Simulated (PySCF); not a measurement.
# C₄H₁₁B: NMR shifts at several levels of theory, part 2 of 2

PySCF 2.14.0. Atoms count from 0. The steps go on from the part before.

**8. Shielding tensors: CAM-B3LYP/pcSseg-1**

What the job is given:

```
{"job": {"kind": "nmr", "xc": "CAM-B3LYP", "basis": "pcSseg-1", "pop": false}, "charge": 0, "multiplicity": 1}
C      2.295751    -0.653994    -0.200127
B      1.506997     0.430659     0.602277
C     -0.045960     0.634022     0.563092
C     -0.893132    -0.251873    -0.342346
C     -2.381801     0.053915    -0.280586
H      3.168240    -1.048103     0.344491
H      1.694899    -1.483518    -0.600132
H      2.720817    -0.112697    -1.070167
H      2.144854     1.209413     1.287327
H     -0.378450     0.541023     1.619332
H     -0.233409     1.706600     0.352151
H     -0.541944    -0.153042    -1.384773
H     -0.726250    -1.311230    -0.078795
H     -2.963617    -0.599635    -0.949165
H     -2.773868    -0.080571     0.740919
H     -2.586971     1.096777    -0.572889
```

Level: GIAO CAM-B3LYP/pcSseg-1 NMR shielding, non-relativistic, gas phase.

What it wrote:

```text
coarse grid: 12256 points
cycle   1  E = -183.6784756933  dE =  2.529e-01  |g| = 3.575e-01  |ddm| = 3.158e+00
cycle   2  E = -183.6925766908  dE = -1.410e-02  |g| = 2.926e-01  |ddm| = 4.988e-01
cycle   3  E = -183.7141095423  dE = -2.153e-02  |g| = 2.388e-02  |ddm| = 2.320e-01
cycle   4  E = -183.7142686359  dE = -1.591e-04  |g| = 9.555e-03  |ddm| = 3.262e-02
cycle   5  E = -183.7142907446  dE = -2.211e-05  |g| = 2.139e-03  |ddm| = 8.975e-03
cycle   6  E = -183.7142919305  dE = -1.186e-06  |g| = 3.582e-04  |ddm| = 2.069e-03
final grid: 115136 points
cycle   7  E = -183.7538091466  dE = -2.613e-05  |g| = 4.085e-03  |ddm| = 1.545e-02
cycle   8  E = -183.7538099892  dE = -8.426e-07  |g| = 3.690e-03  |ddm| = 5.557e-03
cycle   9  E = -183.7538133343  dE = -3.345e-06  |g| = 1.304e-04  |ddm| = 2.623e-03
cycle  10  E = -183.7538133381  dE = -3.840e-09  |g| = 8.864e-05  |ddm| = 2.563e-04
cycle  11  E = -183.7538133400  dE = -1.885e-09  |g| = 1.082e-05  |ddm| = 7.105e-05
cycle  12  E = -183.7538133401  dE = -4.127e-11  |g| = 2.284e-06  |ddm| = 1.845e-05
converged SCF energy = -183.7538133401

GIAO shielding tensors (ppm)
atom      isotropic    diamagn.    paramagn.     s11        s22        s33       span
  0 C      169.262     251.195     -81.933    141.811    175.423    190.553     48.742
  1 B        7.103     189.523    -182.420    -77.797    -17.230    116.337    194.134
  2 C      145.340     250.554    -105.214    113.879    154.362    167.778     53.899
  3 C      161.480     246.485     -85.005    155.874    160.648    167.918     12.045
  4 C      163.567     243.798     -80.232    150.079    157.386    183.235     33.156
  5 H       29.975      28.140       1.835     26.410     27.742     35.772      9.362
  6 H       29.895      32.184      -2.289     25.690     30.619     33.375      7.685
  7 H       30.923      29.009       1.914     26.544     29.523     36.703     10.159
  8 H       23.933      29.347      -5.413     19.317     25.861     26.622      7.305
  9 H       30.021      31.426      -1.405     26.179     28.839     35.045      8.866
 10 H       29.795      31.659      -1.864     25.939     28.734     34.711      8.771
 11 H       30.006      32.697      -2.691     24.958     29.993     35.066     10.108
 12 H       29.811      32.533      -2.722     24.762     29.726     34.944     10.182
 13 H       30.050      27.916       2.134     25.448     27.730     36.972     11.524
 14 H       30.397      28.932       1.465     26.829     28.309     36.054      9.225
 15 H       30.403      28.984       1.419     26.765     28.377     36.067      9.302
```

Run time: 21 s. Hardware: 1 thread of Arm Neoverse V1, shared host; peak memory 0.72 GiB.

In short: δ C2 37.1, C3 21.0, C4 18.9, C0 13.2, H8 7.39, H9 1.42 ppm (means over like atoms).

**9. NMR shieldings: wB97X-D/pcSseg-1**

Same as in step 8 but for these lines:

```diff
@@ -1,2 +1,2 @@
-{"job": {"kind": "nmr", "xc": "CAM-B3LYP", "basis": "pcSseg-1", "pop": false}, "charge": 0, "multiplicity": 1}
+{"job": {"kind": "nmr", "xc": "wB97X-D", "basis": "pcSseg-1", "pop": false}, "charge": 0, "multiplicity": 1}
 C      2.295751    -0.653994    -0.200127
```

Level: GIAO wB97X-D/pcSseg-1 NMR shielding, non-relativistic, gas phase.

What it wrote:

```text
coarse grid: 12256 points
cycle   1  E = -183.7587541131  dE =  3.002e-01  |g| = 3.000e-01  |ddm| = 3.147e+00
cycle   2  E = -183.7753332026  dE = -1.658e-02  |g| = 2.027e-01  |ddm| = 3.962e-01
cycle   3  E = -183.7855949173  dE = -1.026e-02  |g| = 2.393e-02  |ddm| = 1.563e-01
cycle   4  E = -183.7857886062  dE = -1.937e-04  |g| = 6.887e-03  |ddm| = 3.593e-02
cycle   5  E = -183.7858010368  dE = -1.243e-05  |g| = 1.863e-03  |ddm| = 7.646e-03
cycle   6  E = -183.7858021203  dE = -1.084e-06  |g| = 3.455e-04  |ddm| = 2.694e-03
final grid: 115136 points
cycle   7  E = -183.8155739904  dE = -2.134e-04  |g| = 4.212e-03  |ddm| = 3.649e-02
cycle   8  E = -183.8155787776  dE = -4.787e-06  |g| = 2.488e-03  |ddm| = 7.629e-03
cycle   9  E = -183.8155802971  dE = -1.519e-06  |g| = 6.278e-04  |ddm| = 2.147e-03
cycle  10  E = -183.8155804693  dE = -1.722e-07  |g| = 1.110e-04  |ddm| = 1.095e-03
cycle  11  E = -183.8155804787  dE = -9.396e-09  |g| = 5.378e-05  |ddm| = 2.274e-04
cycle  12  E = -183.8155804806  dE = -1.973e-09  |g| = 1.673e-05  |ddm| = 9.162e-05
cycle  13  E = -183.8155804809  dE = -2.623e-10  |g| = 4.999e-06  |ddm| = 3.485e-05
converged SCF energy = -183.8155804809

GIAO shielding tensors (ppm)
atom      isotropic    diamagn.    paramagn.     s11        s22        s33       span
  0 C      172.075     252.771     -80.696    146.576    177.230    192.419     45.843
  1 B       17.108     189.289    -172.181    -62.378     -5.033    118.735    181.113
  2 C      149.855     251.925    -102.070    120.335    158.207    171.023     50.688
  3 C      164.235     247.552     -83.317    158.276    163.570    170.860     12.584
  4 C      165.577     244.781     -79.204    152.561    159.675    184.496     31.935
  5 H       30.067      28.278       1.789     26.450     27.733     36.019      9.570
  6 H       29.999      32.424      -2.424     25.726     30.716     33.557      7.831
  7 H       30.984      29.201       1.782     26.596     29.450     36.905     10.309
  8 H       24.130      29.399      -5.270     19.883     25.915     26.592      6.709
  9 H       30.120      31.671      -1.551     26.201     28.875     35.283      9.082
 10 H       29.907      31.900      -1.993     25.955     28.799     34.966      9.011
 11 H       30.109      32.928      -2.819     25.003     30.062     35.262     10.259
 12 H       29.919      32.765      -2.846     24.813     29.806     35.139     10.326
 13 H       30.131      28.024       2.107     25.475     27.730     37.188     11.713
 14 H       30.464      29.027       1.437     26.817     28.356     36.221      9.404
 15 H       30.470      29.079       1.391     26.754     28.421     36.235      9.481
```

Run time: 15 s. Hardware: 1 thread of Arm Neoverse V1, shared host; peak memory 0.79 GiB.

This run: δ C2 34.7, C3 20.3, C4 19.0, C0 12.5, H8 7.25, H9 1.37 ppm (means over like atoms).

**10. NMR shieldings: LC-wPBE/pcSseg-1**

Same as in step 9 but for these lines:

```diff
@@ -1,2 +1,2 @@
-{"job": {"kind": "nmr", "xc": "wB97X-D", "basis": "pcSseg-1", "pop": false}, "charge": 0, "multiplicity": 1}
+{"job": {"kind": "nmr", "xc": "LC-wPBE", "basis": "pcSseg-1", "pop": false}, "charge": 0, "multiplicity": 1}
 C      2.295751    -0.653994    -0.200127
```

Method: GIAO LC-wPBE/pcSseg-1 NMR shielding, non-relativistic, gas phase.

What it wrote:

```text
coarse grid: 12256 points
cycle   1  E = -183.6989453589  dE =  4.070e-01  |g| = 2.647e-01  |ddm| = 3.120e+00
cycle   2  E = -183.7187980581  dE = -1.985e-02  |g| = 1.260e-01  |ddm| = 3.341e-01
cycle   3  E = -183.7227074111  dE = -3.909e-03  |g| = 3.435e-02  |ddm| = 1.105e-01
cycle   4  E = -183.7230887628  dE = -3.814e-04  |g| = 3.823e-03  |ddm| = 4.374e-02
cycle   5  E = -183.7230945783  dE = -5.816e-06  |g| = 1.794e-03  |ddm| = 7.024e-03
final grid: 115136 points
cycle   6  E = -183.7571611411  dE = -4.284e-05  |g| = 4.705e-03  |ddm| = 2.167e-02
cycle   7  E = -183.7571642056  dE = -3.065e-06  |g| = 3.334e-03  |ddm| = 5.900e-03
cycle   8  E = -183.7571668979  dE = -2.692e-06  |g| = 1.952e-04  |ddm| = 2.286e-03
cycle   9  E = -183.7571669148  dE = -1.687e-08  |g| = 8.555e-05  |ddm| = 3.957e-04
cycle  10  E = -183.7571669170  dE = -2.142e-09  |g| = 1.810e-05  |ddm| = 9.734e-05
cycle  11  E = -183.7571669171  dE = -1.663e-10  |g| = 5.114e-06  |ddm| = 4.734e-05
converged SCF energy = -183.7571669171

GIAO shielding tensors (ppm)
atom      isotropic    diamagn.    paramagn.     s11        s22        s33       span
  0 C      174.967     252.815     -77.848    148.045    180.595    196.261     48.217
  1 B        9.512     188.771    -179.259    -76.437    -17.771    122.743    199.180
  2 C      154.484     252.128     -97.644    123.982    164.847    174.623     50.641
  3 C      170.083     247.231     -77.148    164.126    169.476    176.648     12.522
  4 C      170.858     244.521     -73.663    158.384    165.525    188.664     30.280
  5 H       29.949      28.231       1.719     26.213     27.592     36.043      9.829
  6 H       29.864      32.286      -2.422     25.484     30.595     33.513      8.029
  7 H       30.913      29.104       1.809     26.346     29.349     37.045     10.700
  8 H       23.791      29.179      -5.388     19.059     25.742     26.571      7.511
  9 H       30.063      31.675      -1.612     25.889     28.810     35.489      9.600
 10 H       29.840      31.913      -2.072     25.644     28.723     35.155      9.511
 11 H       30.071      32.824      -2.753     24.809     29.873     35.530     10.721
 12 H       29.884      32.662      -2.777     24.617     29.623     35.412     10.795
 13 H       30.119      27.991       2.128     25.288     27.639     37.430     12.142
 14 H       30.419      28.913       1.506     26.558     28.256     36.444      9.886
 15 H       30.427      28.966       1.461     26.497     28.320     36.464      9.967
```

Wall time 21 s (1 thread of Arm Neoverse V1, shared host); peak memory 0.7 GiB.

In short: δ C2 34.1, C3 18.5, C4 17.7, C0 13.6, H8 7.54, H9 1.37 ppm (means over like atoms).

**11. Shielding tensors: PBE0/6-31G**

Same as in step 10 but for these lines:

```diff
@@ -1,2 +1,2 @@
-{"job": {"kind": "nmr", "xc": "LC-wPBE", "basis": "pcSseg-1", "pop": false}, "charge": 0, "multiplicity": 1}
+{"job": {"kind": "nmr", "xc": "PBE0", "basis": "6-31G", "pop": true}, "charge": 0, "multiplicity": 1}
 C      2.295751    -0.653994    -0.200127
```

Level: GIAO PBE0/6-31G NMR shielding, non-relativistic, gas phase.

What it wrote:

```text
coarse grid: 12256 points
cycle   1  E = -183.6002450159  dE =  1.439e-01  |g| = 4.467e-01  |ddm| = 3.188e+00
cycle   2  E = -183.5943017116  dE =  5.943e-03  |g| = 4.719e-01  |ddm| = 9.244e-01
cycle   3  E = -183.6557181547  dE = -6.142e-02  |g| = 1.906e-02  |ddm| = 4.992e-01
cycle   4  E = -183.6557958344  dE = -7.768e-05  |g| = 1.152e-02  |ddm| = 3.848e-02
cycle   5  E = -183.6558326819  dE = -3.685e-05  |g| = 1.750e-03  |ddm| = 1.266e-02
cycle   6  E = -183.6558335331  dE = -8.512e-07  |g| = 4.157e-04  |ddm| = 2.387e-03
final grid: 115136 points
cycle   7  E = -183.6136982310  dE = -1.479e-05  |g| = 7.305e-03  |ddm| = 1.991e-02
cycle   8  E = -183.6136951520  dE =  3.079e-06  |g| = 8.114e-03  |ddm| = 1.516e-02
cycle   9  E = -183.6137129114  dE = -1.776e-05  |g| = 1.976e-04  |ddm| = 7.965e-03
cycle  10  E = -183.6137129217  dE = -1.030e-08  |g| = 8.339e-05  |ddm| = 3.240e-04
cycle  11  E = -183.6137129235  dE = -1.821e-09  |g| = 1.678e-05  |ddm| = 9.009e-05
cycle  12  E = -183.6137129236  dE = -8.254e-11  |g| = 3.706e-06  |ddm| = 2.431e-05
converged SCF energy = -183.6137129236

GIAO shielding tensors (ppm)
atom      isotropic    diamagn.    paramagn.     s11        s22        s33       span
  0 C      184.772     249.935     -65.163    159.880    189.512    204.923     45.043
  1 B       34.362     189.913    -155.551    -39.674     10.868    131.892    171.566
  2 C      164.233     244.594     -80.362    135.619    173.645    183.434     47.815
  3 C      179.361     243.192     -63.831    172.279    178.053    187.750     15.471
  4 C      181.032     244.893     -63.861    168.890    175.703    198.503     29.613
  5 H       30.988      29.012       1.975     27.562     28.517     36.884      9.322
  6 H       30.835      30.850      -0.014     26.612     31.556     34.338      7.726
  7 H       31.966      29.192       2.774     27.711     30.366     37.822     10.110
  8 H       24.306      29.467      -5.161     19.494     26.383     27.041      7.547
  9 H       30.878      29.884       0.994     26.838     29.680     36.115      9.277
 10 H       30.643      30.086       0.557     26.598     29.617     35.713      9.115
 11 H       30.858      31.265      -0.407     25.450     30.965     36.159     10.709
 12 H       30.674      31.154      -0.481     25.231     30.718     36.073     10.842
 13 H       31.305      29.116       2.190     26.648     28.980     38.288     11.640
 14 H       31.512      29.349       2.163     27.812     29.506     37.219      9.407
 15 H       31.522      29.375       2.146     27.756     29.582     37.227      9.472
```

Wall time 5.9 s (1 thread of Arm Neoverse V1, shared host); peak memory 0.46 GiB.

This run: δ C2 35.3, C3 20.2, C4 18.5, C0 14.8, H8 8.31, H9 1.85 ppm (means over like atoms).

**12. Shielding tensors: PBE0/STO-3G**

Same as in step 11 but for these lines:

```diff
@@ -1,2 +1,2 @@
-{"job": {"kind": "nmr", "xc": "PBE0", "basis": "6-31G", "pop": true}, "charge": 0, "multiplicity": 1}
+{"job": {"kind": "nmr", "xc": "PBE0", "basis": "STO-3G", "pop": true}, "charge": 0, "multiplicity": 1}
 C      2.295751    -0.653994    -0.200127
```

Method: GIAO PBE0/STO-3G NMR shielding, non-relativistic, gas phase.

What it wrote:

```text
coarse grid: 12256 points
cycle   1  E = -181.4909826630  dE =  5.475e-02  |g| = 2.571e-01  |ddm| = 4.510e+00
cycle   2  E = -181.5006925697  dE = -9.710e-03  |g| = 1.939e-01  |ddm| = 5.961e-01
cycle   3  E = -181.5121823273  dE = -1.149e-02  |g| = 8.654e-03  |ddm| = 2.572e-01
cycle   4  E = -181.5122063968  dE = -2.407e-05  |g| = 2.526e-03  |ddm| = 1.620e-02
cycle   5  E = -181.5122085438  dE = -2.147e-06  |g| = 5.551e-04  |ddm| = 4.137e-03
final grid: 115136 points
cycle   6  E = -181.4961305588  dE = -6.678e-06  |g| = 3.639e-03  |ddm| = 1.281e-02
cycle   7  E = -181.4961321760  dE = -1.617e-06  |g| = 2.884e-03  |ddm| = 8.542e-03
cycle   8  E = -181.4961347455  dE = -2.569e-06  |g| = 7.700e-05  |ddm| = 3.760e-03
cycle   9  E = -181.4961347476  dE = -2.115e-09  |g| = 1.562e-05  |ddm| = 1.341e-04
cycle  10  E = -181.4961347477  dE = -7.708e-11  |g| = 4.024e-06  |ddm| = 2.518e-05
converged SCF energy = -181.4961347477

GIAO shielding tensors (ppm)
atom      isotropic    diamagn.    paramagn.     s11        s22        s33       span
  0 C      219.208     244.910     -25.702    205.170    219.074    233.380     28.209
  1 B       39.273     195.660    -156.388    -38.578      9.418    146.978    185.555
  2 C      207.827     244.441     -36.614    189.300    215.442    218.741     29.441
  3 C      209.997     245.792     -35.795    199.621    211.091    219.279     19.657
  4 C      213.776     242.338     -28.562    205.522    207.512    228.292     22.769
  5 H       31.136      28.574       2.562     27.048     27.892     38.468     11.421
  6 H       31.111      31.941      -0.830     26.208     31.641     35.484      9.276
  7 H       32.020      29.473       2.547     27.136     29.582     39.343     12.207
  8 H       25.288      30.975      -5.687     20.901     27.233     27.730      6.829
  9 H       31.430      31.621      -0.191     26.148     29.425     38.718     12.570
 10 H       31.192      31.812      -0.620     25.826     29.444     38.307     12.480
 11 H       31.634      33.488      -1.854     25.744     30.530     38.628     12.885
 12 H       31.502      33.395      -1.893     25.547     30.387     38.572     13.025
 13 H       31.714      28.844       2.870     26.522     28.481     40.140     13.617
 14 H       31.891      29.748       2.143     27.027     29.341     39.304     12.277
 15 H       31.900      29.792       2.108     26.984     29.388     39.328     12.344
```

Run time: 3.2 s. Hardware: 1 thread of Arm Neoverse V1, shared host; peak memory 0.39 GiB.

In short: δ C2 26.9, C3 24.7, C4 20.9, C0 15.5, H8 7.32, H9 1.29 ppm (means over like atoms).

**13. Run by run: NMR shifts**

Shifts (ppm) of some atoms, chosen among heavy atoms and hydrogens apart, means over like atoms, with basis size and wall time:

| run | C2 | C3 | C4 | C0 | H8 | H11 | B1 | functions | time |
| --- | --- | --- | --- | --- | --- | --- | --- | --- | --- |
| PBE0/pcSseg-1 | 37.1 | 20.8 | 18.9 | 13.6 | 7.50 | 1.43 | 88.7 | 140 | 17 s |
| mPW1PW91/pcSseg-1 | 36.5 | 20.8 | 19.0 | 13.5 | 7.43 | 1.42 | 88.0 | 140 | 25 s |
| WP04/pcSseg-1 | 32.7 | 23.5 | 20.1 | 11.2 | 6.43 | 1.34 | 83.9 | 140 | 22 s |
| B97-2/pcSseg-1 | 35.4 | 21.4 | 19.3 | 12.6 | 7.27 | 1.43 | 84.2 | 140 | 19 s |
| BHandHLYP/pcSseg-1 | 34.9 | 20.7 | 19.2 | 12.4 | 7.14 | 1.37 | 88.3 | 140 | 17 s |
| CAM-B3LYP/pcSseg-1 | 37.1 | 21.0 | 18.9 | 13.2 | 7.39 | 1.42 | 92.2 | 140 | 21 s |
| wB97X-D/pcSseg-1 | 34.7 | 20.3 | 19.0 | 12.5 | 7.25 | 1.37 | 84.5 | 140 | 15 s |
| LC-wPBE/pcSseg-1 | 34.1 | 18.5 | 17.7 | 13.6 | 7.54 | 1.35 | 91.7 | 140 | 21 s |
| PBE0/6-31G | 35.3 | 20.2 | 18.5 | 14.8 | 8.31 | 1.85 | 78.8 | 67 | 5.9 s |
| PBE0/STO-3G | 26.9 | 24.7 | 20.9 | 15.5 | 7.32 | 1.04 | 89.5 | 36 | 3.2 s |

**14. What came out**

What follows sums up all 2 parts.

| quantity | value |
| --- | --- |
| point group | C1 |
| rotational constants (main isotopes) | 12.06, 2.26, 1.99 GHz |
| 13C shifts against TMS (PBE0/pcSseg-1) | 37.1, 20.8, 18.9, 13.6 ppm |
| 1H shifts against TMS (PBE0/pcSseg-1, means over atoms taken as alike) | 7.50, 1.47, 1.43, 1.09, 1.02 ppm |
| 11B shifts against BF3·OEt2 (PBE0/pcSseg-1) | 88.7 ppm |
| range of the shift of B1 (minimal bases aside) | 78.8 to 92.2 ppm |
| property runs in this session | 10, of which 0 failed and 1 gave unsound results |

Single values in the summary come from the first sound run of each kind (PBE0/pcSseg-1), which need not be the best level. The start of the PBE0/def2-SVP relaxation was shaken at random by about 0.01 Å, so part of the energy gained, and of the first lengths quoted, undoes that. The optimisation took 8 steps and gained 0.187 eV; among the close pairs (by a distance rule), C0–H5 changed most, from 1.054 to 1.101 Å. At PBE0/pcSseg-1: The largest span, 189 ppm, is at B1, where the paramagnetic term is -178 ppm. Leaving out the minimal-basis runs, which are unusable for shieldings: In ppm, B1 moves most: its shift spreads over 13.4 ppm, from 78.8 (PBE0/6-31G) to 92.2 (CAM-B3LYP/pcSseg-1).
